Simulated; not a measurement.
# CH6ClFSi2: rigid torsion scan from a Python script

Aim: a rigid torsion scan, for CH6ClFSi2, run from a script.

Program: an electronic-structure code through its Python package. Level of theory: r2SCAN0/cc-pVDZ. These are calculated values, not measurements.

### Step 1. The structure

Bond lengths: C1–Si2 1.845 Å, Si2–F3 1.584 Å, Si2–Si4 2.262 Å, Si2–Cl5 2.049 Å, C1–H6 1.052 Å, C1–H7 1.139 Å, C1–H8 1.047 Å, Si4–H9 1.555 Å, Si4–H10 1.431 Å, Si4–H11 1.533 Å. Angles (14 of 18 angles, heavy atoms first): C1–Si2–F3 106.2°, C1–Si2–Si4 112.8°, C1–Si2–Cl5 109.7°, F3–Si2–Si4 109.4°, F3–Si2–Cl5 108.9°, Si4–Si2–Cl5 109.8°, Si2–C1–H6 113.1°, Si2–C1–H7 108.2°, Si2–C1–H8 111.1°, Si2–Si4–H9 109.1°, Si2–Si4–H10 115.6°, Si2–Si4–H11 110.6°, H6–C1–H7 104.7°, H6–C1–H8 112.2°.

The script holds or builds the structure itself.

### Step 2. The script

The input, torsion.py:

```python
"""Energy of CH6ClFSi2 as one group turns about a bond."""

import dft as az
from ase import Atoms


def main() -> None:
    atoms = Atoms(["C", "Si", "F", "Si", "Cl", "H", "H", "H", "H", "H", "H"], positions=[
        (-0.0659, -0.5065, 1.6257),
        (0.8139, 0.0906, 0.118),
        (1.9486, -0.9734, -0.1823),
        (-0.5464, 0.2633, -1.6804),
        (1.6897, 1.9022, 0.5025),
        (0.5487, -0.5339, 2.4789),
        (-0.883, 0.2448, 1.8815),
        (-0.5378, -1.4239, 1.4476),
        (-1.706, 1.2439, -1.3473),
        (0.0813, 0.6958, -2.8914),
        (-1.2779, -1.0598, -1.9323),
    ])

    # relax first, so that the scan starts from a minimum
    first = (
        az.Crystal.molecule_from_ase(atoms).calculation()
        .basis(gaussian="cc-pVDZ")
        .functional("r2scan0")
        .relax(force_tolerance=0.02, max_steps=80)
    )
    atoms.positions = first.run().report["positions_ang"]

    start = atoms.get_dihedral(0, 1, 3, 8)
    energies = {}
    for turn in range(0, 121, 20):
        turned = atoms.copy()
        turned.set_dihedral(0, 1, 3, 8, start + turn, indices=[3, 8, 9, 10])
        base = az.Crystal.molecule_from_ase(turned).calculation().basis(gaussian="cc-pVDZ").functional("r2scan0")
        energies[round((start + turn) % 360)] = base.run().report["free_energy_ev"]
    floor = min(energies.values())
    print("dihedral C0-Si1-Si3-H8 (deg)   E - E(min) (eV)")
    for angle, e in sorted(energies.items()):
        print(f"{angle:8d} {(e - floor):14.3f}  " + "#" * int(30 * (e - floor) / max(max(energies.values()) - floor, 1e-9)))


if __name__ == "__main__":
    main()
```

### Step 3. The calls as engine input

The engine receives this input (first run):

```yaml
crystal:
  periodic: [false, false, false]
  atoms:
    - { symbol: C, position_ang: [-0.0659, -0.5065, 1.6257] }
    - { symbol: Si, position_ang: [0.8139, 0.0906, 0.118] }
    - { symbol: F, position_ang: [1.9486, -0.9734, -0.1823] }
    - { symbol: Si, position_ang: [-0.5464, 0.2633, -1.6804] }
    - { symbol: Cl, position_ang: [1.6897, 1.9022, 0.5025] }
    - { symbol: H, position_ang: [0.5487, -0.5339, 2.4789] }
    - { symbol: H, position_ang: [-0.883, 0.2448, 1.8815] }
    - { symbol: H, position_ang: [-0.5378, -1.4239, 1.4476] }
    - { symbol: H, position_ang: [-1.706, 1.2439, -1.3473] }
    - { symbol: H, position_ang: [0.0813, 0.6958, -2.8914] }
    - { symbol: H, position_ang: [-1.2779, -1.0598, -1.9323] }
basis:
  gaussian:
    orbitals: cc-pVDZ
hamiltonian:
  xc: r2scan0
relax:
  f_tol: 0.02
  max_steps: 80
```

### Step 4. The run

Started as:

```console
$ python torsion.py
```

The program printed:

```text
dihedral C0-Si1-Si3-H8 (deg)   E - E(min) (eV)
      60          0.000
      80          0.012  #######
     100          0.036  ######################
     120          0.049  ##############################
     140          0.037  ######################
     160          0.013  ########
     180          0.001
```

It took 3.3 min on 1 thread of Arm Neoverse V1, shared host; peak memory 0.38 GiB.

### Step 5. Path of the relaxation of run 0

The steps of the relaxation:

| step | E - E(step 1) (eV) | largest force component (eV/Å) |
| --- | --- | --- |
| 1 | 0.0000 | 2.9448 |
| 2 | -0.3000 | 0.8417 |
| 3 | -0.3390 | 0.2758 |
| 4 | -0.3443 | 0.1163 |
| 5 | -0.3461 | 0.0190 |
| 6 | -0.3469 | 0.0384 |
| 7 | -0.3472 | 0.0190 |

Step 1 is the start.

Before: Bond lengths: C1–Si2 1.845 Å, Si2–F3 1.584 Å, Si2–Si4 2.262 Å, Si2–Cl5 2.049 Å, C1–H6 1.052 Å, C1–H7 1.139 Å, C1–H8 1.047 Å, Si4–H9 1.555 Å, Si4–H10 1.431 Å, Si4–H11 1.533 Å. Angles (14 of 18 angles, heavy atoms first): C1–Si2–F3 106.2°, C1–Si2–Si4 112.8°, C1–Si2–Cl5 109.7°, F3–Si2–Si4 109.4°, F3–Si2–Cl5 108.9°, Si4–Si2–Cl5 109.8°, Si2–C1–H6 113.1°, Si2–C1–H7 108.2°, Si2–C1–H8 111.1°, Si2–Si4–H9 109.1°, Si2–Si4–H10 115.6°, Si2–Si4–H11 110.6°, H6–C1–H7 104.7°, H6–C1–H8 112.2°.

After: Bond lengths: C1–Si2 1.855 Å, Si2–F3 1.643 Å, Si2–Si4 2.338 Å, Si2–Cl5 2.080 Å, C1–H6 1.097 Å, C1–H7 1.096 Å, C1–H8 1.097 Å, Si4–H9 1.492 Å, Si4–H10 1.490 Å, Si4–H11 1.493 Å. Angles (14 of 18 angles, heavy atoms first): C1–Si2–F3 108.1°, C1–Si2–Si4 117.2°, C1–Si2–Cl5 108.9°, F3–Si2–Si4 108.2°, F3–Si2–Cl5 106.1°, Si4–Si2–Cl5 107.8°, Si2–C1–H6 110.2°, Si2–C1–H7 110.5°, Si2–C1–H8 110.3°, Si2–Si4–H9 108.8°, Si2–Si4–H10 109.4°, Si2–Si4–H11 110.1°, H6–C1–H7 108.5°, H6–C1–H8 108.7°.

Run 0 is this relaxation; the runs after it count from 1.

### Step 6. The runs side by side

One row for each of the 7 runs:

```
run  turn (°)  energy from run 1 (eV)  SCF cycles  CPU time (s)
  1         0                  0.0000          17            12
  2        20                  0.0121          17            12
  3        40                  0.0364          17            12
  4        60                  0.0489          17            12
  5        80                  0.0369          17            12
  6       100                  0.0130          17            12
  7       120                  0.0013          17            12
```

### Step 7. Summary of results

```
              quantity     value
         runs compared         7
       range of energy  0.049 eV
lowest point, turn (°)         0
```

**Reading.** The lowest point lies at a turn of 0°, the highest 0.049 eV (4.7 kJ/mol) above it at 60°. The grid can miss the true lowest and highest points, and the rest of the molecule is held rigid. Run 0: The relaxation took 6 moves; the largest shift is 0.143 Å, of atom 8 (H). The scan is rigid and the energies are electronic, in a modest basis. With rigid groups the curve can differ much from the relaxed path, the start wasn't checked as a minimum of this torsion, and equivalent turns needn't return to the same energy.
